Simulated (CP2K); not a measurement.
**C2H5BO (SMILES BC1CO1): a first try and a second**

Wanted: energy and forces of C2H5BO, MNDO.

The results are computed with CP2K 2026.2.

4 further runs of the same task are left out: 1 that didn't finish, 3 set aside as unsound or not needed.

## Step 1: The system as given

The species is C2H5BO (9 atoms), meant as a singlet with charge 0. SMILES: `BC1CO1`. Geometry: relaxed at GFN2-xTB.

Bond lengths: B1–C2 1.550 Å, C2–C3 1.488 Å, C2–O4 1.421 Å, C3–O4 1.376 Å, B1–H5 1.166 Å, B1–H6 1.167 Å, C2–H7 1.091 Å, C3–H8 1.085 Å, C3–H9 1.086 Å. Some angles: B1–C2–C3 119.7°, B1–C2–O4 119.6°, C3–C2–O4 56.4°, C2–C3–O4 59.3°, C2–O4–C3 64.2°, B1–C2–H7 120.0°, C3–C2–H7 113.3°, O4–C2–H7 111.9°, C2–B1–H5 119.6°, C2–B1–H6 119.0°.

## Step 2: Try one

Contents of molecule.inp:

```
&GLOBAL
 PROJECT molecule
 RUN_TYPE ENERGY_FORCE
 PRINT_LEVEL MEDIUM
&END

&FORCE_EVAL
 METHOD QS
 &DFT
  CHARGE 0
  MULTIPLICITY 1
  &QS
   METHOD MNDO
   EPS_DEFAULT 1.0E-10
   &SE
    &COULOMB
     CUTOFF [angstrom] 50
     RC_RANGE [angstrom] 0
    &END
    &EXCHANGE
     CUTOFF [angstrom] 50
     RC_RANGE [angstrom] 0
    &END
   &END
  &END
  &POISSON
   PERIODIC NONE
   POISSON_SOLVER ANALYTIC
  &END
  &SCF
   SCF_GUESS ATOMIC
   EPS_SCF 1.0E-07
   MAX_SCF 71
   ADDED_MOS 8
   &DIAGONALIZATION
    ALGORITHM STANDARD
   &END
   &MIXING
    METHOD DIRECT_P_MIXING
    ALPHA 0.4
   &END
  &END
  &PRINT
   &MOMENTS
    PERIODIC F
    REFERENCE COM
    MAX_MOMENT 1
   &END
   &MO ON
    ENERGIES T
    OCCUPATION_NUMBERS T
    NDIGITS 6
    &EACH
     QS_SCF 0
    &END
    ADD_LAST NUMERIC
   &END
   &HIRSHFELD OFF
   &END
  &END
 &END
 &SUBSYS
  &CELL
   ABC [angstrom] 13 13.5 12.1
   PERIODIC NONE
  &END
  &COORD
   B      5.893475     7.313020     5.482245
   C      7.056095     6.469310     6.065165
   C      6.755985     5.300620     6.935195
   O      7.218535     5.119510     5.652295
   H      4.987485     6.775880     4.981765
   H      5.936435     8.475280     5.573975
   H      8.012515     6.942480     6.292535
   H      5.722515     5.024720     7.118235
   H      5.772515     5.024720     7.118235
  &END
 &END
 &PRINT
  &FORCES ON
  &END
 &END
&END
```

Command:

```console
OMP_NUM_THREADS=1 cp2k.psmp -i molecule.inp > molecule.out 2>&1
```

The log of the run:

```text
CP2K| version string:                                       CP2K version 2026.2
[...]
 GLOBAL| Method name                                                        CP2K
[...]
 GLOBAL| Run type                                                   ENERGY_FORCE
[...]
                             - Atoms:                                          9
[...]
                             - Spherical basis functions:                     21
[...]
 *** WARNING in particle_methods.F:720 :: The distance between the atoms 8 ***
 *** and 9 is only 0.050 angstrom and thus smaller than the threshold of   ***
 *** 0.500 angstrom                                                        ***
[...]
 Number of electrons:                                                         22
[...]
     1 P_Mix/Diag. 0.40E+00    0.0     0.74359300       -18.8437209001 -1.88E+01
[...]
    23 DIIS/Diag.  0.91E-07    0.0     0.00000010       -25.5174774896 -1.07E-13
  *** SCF run converged in    23 steps ***
  Core-core repulsion energy [eV]:                           1395.56040878111025
  Core Hamiltonian energy [eV]:                             -1134.24735622314961
  Two-electron integral energy [eV]:                        -1911.35785515716793
  Electronic energy [eV]:                                   -2089.92628380173346
  Total energy [eV]:                                         -694.36587502062321
  Atomic reference energy [eV]:                               717.30204323186160
  Heat of formation [kcal/mol]:                               528.92064602203038
[...]
 SE_DIPOLE| Moment [Debye]          3.25017375      -0.57639182      -0.63323409
 SE_DIPOLE| Derivative [a.u.]       0.00000000       0.00000000       0.00000000
 ENERGY| Total FORCE_EVAL ( QS ) energy [hartree]            -25.517477489603131
 FORCES| Atomic forces [hartree/bohr]
 FORCES|   Atom     x               y               z               |f|
 FORCES|      1  1.49008974E-02  4.95899652E-03 -6.29368714E-03   1.69185959E-02
 FORCES|      2 -1.17436591E-02  4.34670101E-02 -1.31633748E-02   4.69102221E-02
 FORCES|      3  3.53670298E-01  6.66427169E-02 -4.34620841E-02   3.62509151E-01
 FORCES|      4  1.17611276E-02 -2.40602609E-02 -1.87720258E-02   3.27048808E-02
 FORCES|      5 -1.26591432E-04  5.65282043E-03  2.31807200E-03   6.11096245E-03
 FORCES|      6 -3.49613792E-03 -5.90369429E-03 -5.03929424E-05   6.86142304E-03
 FORCES|      7  9.21348289E-03  1.65695874E-02 -2.16560439E-03   1.90821733E-02
 FORCES|      8 -1.28543870E+00 -4.71220417E-02  3.40198441E-02   1.28675191E+00
 FORCES|      9  9.11259282E-01 -6.02051345E-02  4.75692530E-02   9.14483992E-01
 FORCES| Sum     1.11022302E-16 -1.66533454E-16 -9.85322934E-16
 FORCES| Total atomic force                                       1.00544549E-15
[...]
```

Wall time 0.24 s (1 thread of Arm Neoverse V2, shared host).

## Step 3: What went wrong

The run finished; that doesn't make the result usable.

Cause: two atoms lie on top of or far too near each other. As the program read them, the closest atoms are 0.05 Å apart, against 1.09 Å in the sound input.

## Step 4: The mended input

Contents of run.inp:

```
&GLOBAL
    PROJECT_NAME run
    RUN_TYPE ENERGY_FORCE
    PRINT_LEVEL MEDIUM
&END GLOBAL

&FORCE_EVAL
    METHOD Quickstep
    &DFT
        &QS
            METHOD MNDO
            EPS_DEFAULT 1.0E-10
            &SE
                &COULOMB
                    CUTOFF [angstrom] 50
                    RC_RANGE [angstrom] 0
                &END COULOMB
                &EXCHANGE
                    CUTOFF [angstrom] 50
                    RC_RANGE [angstrom] 0
                &END EXCHANGE
            &END SE
        &END QS
        &POISSON
            PERIODIC NONE
            POISSON_SOLVER ANALYTIC
        &END POISSON
        &SCF
            SCF_GUESS ATOMIC
            EPS_SCF 1.0E-07
            MAX_SCF 80
            ADDED_MOS 8
            &DIAGONALIZATION
                ALGORITHM STANDARD
            &END DIAGONALIZATION
            &MIXING
                METHOD DIRECT_P_MIXING
                ALPHA 0.4
            &END MIXING
        &END SCF
        &PRINT
            &MOMENTS
                PERIODIC F
                REFERENCE COM
                MAX_MOMENT 1
            &END MOMENTS
            &MO ON
                ENERGIES T
                OCCUPATION_NUMBERS T
                NDIGITS 6
                &EACH
                    QS_SCF 0
                &END EACH
                ADD_LAST NUMERIC
            &END MO
            &HIRSHFELD OFF
            &END HIRSHFELD
        &END PRINT
    &END DFT
    &SUBSYS
        &CELL
            ABC 13 13.5 12.8
            PERIODIC NONE
        &END CELL
        &COORD
            B      5.893475     7.313020     5.520860
            C      7.056095     6.469310     6.103780
            C      6.755985     5.300620     6.973810
            O      7.218535     5.119510     5.690910
            H      4.987485     6.775880     5.020380
            H      5.936435     8.475280     5.612590
            H      8.012515     6.942480     6.331150
            H      5.722515     5.024720     7.156850
            H      7.446385     5.071000     7.779620
        &END COORD
    &END SUBSYS
    &PRINT
        &FORCES ON
        &END FORCES
    &END PRINT
&END FORCE_EVAL
```

Command:

```console
OMP_NUM_THREADS=1 cp2k.psmp -i run.inp -o run.out
```

The log of the run:

```text
CP2K| version string:                                       CP2K version 2026.2
[...]
 GLOBAL| Method name                                                        CP2K
[...]
 GLOBAL| Run type                                                   ENERGY_FORCE
[...]
                             - Atoms:                                          9
[...]
                             - Spherical basis functions:                     21
[...]
 Number of electrons:                                                         22
[...]
     1 P_Mix/Diag. 0.40E+00    0.0     0.74279812       -19.6982696529 -1.97E+01
[...]
    16 DIIS/Diag.  0.83E-07    0.0     0.00000007       -26.3662049383 -8.67E-13
  *** SCF run converged in    16 steps ***
  Core-core repulsion energy [eV]:                           1361.44724429939060
  Core Hamiltonian energy [eV]:                             -1122.13599254914607
  Two-electron integral energy [eV]:                        -1913.54435033369646
  Electronic energy [eV]:                                   -2078.90816771599430
  Total energy [eV]:                                         -717.46092341660369
  Atomic reference energy [eV]:                               717.30204323186160
  Heat of formation [kcal/mol]:                                -3.66386439007088
[...]
 SE_DIPOLE| Moment [Debye]          0.33597457      -0.79260302      -1.64241561
 SE_DIPOLE| Derivative [a.u.]       0.00000000       0.00000000       0.00000000
 ENERGY| Total FORCE_EVAL ( QS ) energy [hartree]            -26.366204938296100
 FORCES| Atomic forces [hartree/bohr]
 FORCES|   Atom     x               y               z               |f|
 FORCES|      1  7.48414297E-03  4.74283213E-03 -3.52917199E-03   9.53739522E-03
 FORCES|      2 -1.03196688E-02  3.29068495E-02 -1.59986460E-02   3.80172722E-02
 FORCES|      3 -1.54317383E-02 -1.40034440E-02  3.93571475E-02   4.45333588E-02
 FORCES|      4  1.65346790E-02 -2.23969732E-02 -4.10551135E-02   4.96038543E-02
 FORCES|      5  1.41523620E-03  5.83793344E-03  1.20222626E-03   6.12614955E-03
 FORCES|      6 -2.25257934E-03 -5.52316605E-03 -3.77760015E-05   5.96497308E-03
 FORCES|      7  1.07307597E-02  1.68439482E-02 -4.51186904E-03   2.04749789E-02
 FORCES|      8 -1.35831509E-02 -9.85001076E-03  9.43971139E-03   1.92518272E-02
 FORCES|      9  5.42231944E-03 -8.55796935E-03  1.51334915E-02   1.82116158E-02
 FORCES| Sum     0.00000000E+00 -3.46944695E-16 -4.09394740E-16
 FORCES| Total atomic force                                       5.36632719E-16
[...]
```

Wall time 0.22 s (1 thread of Arm Neoverse V2, shared host).

## Step 5: Outcome

At MNDO:

| quantity | value |
| --- | --- |
| total energy | -26.36620 Eh |
| dipole moment | 1.85 D |
| HOMO energy | -11.48 eV |
| LUMO energy | 0.49 eV |
| HOMO–LUMO gap | 11.97 eV |
| heat of formation at this unrelaxed shape | -3.7 kcal/mol |
| largest force on an atom | 2.551 eV/Å |

In words: The first attempt's energy was +23.095 eV off this one. The largest force is 2.55 eV/Å: the shape isn't a stationary point for this species at this level.
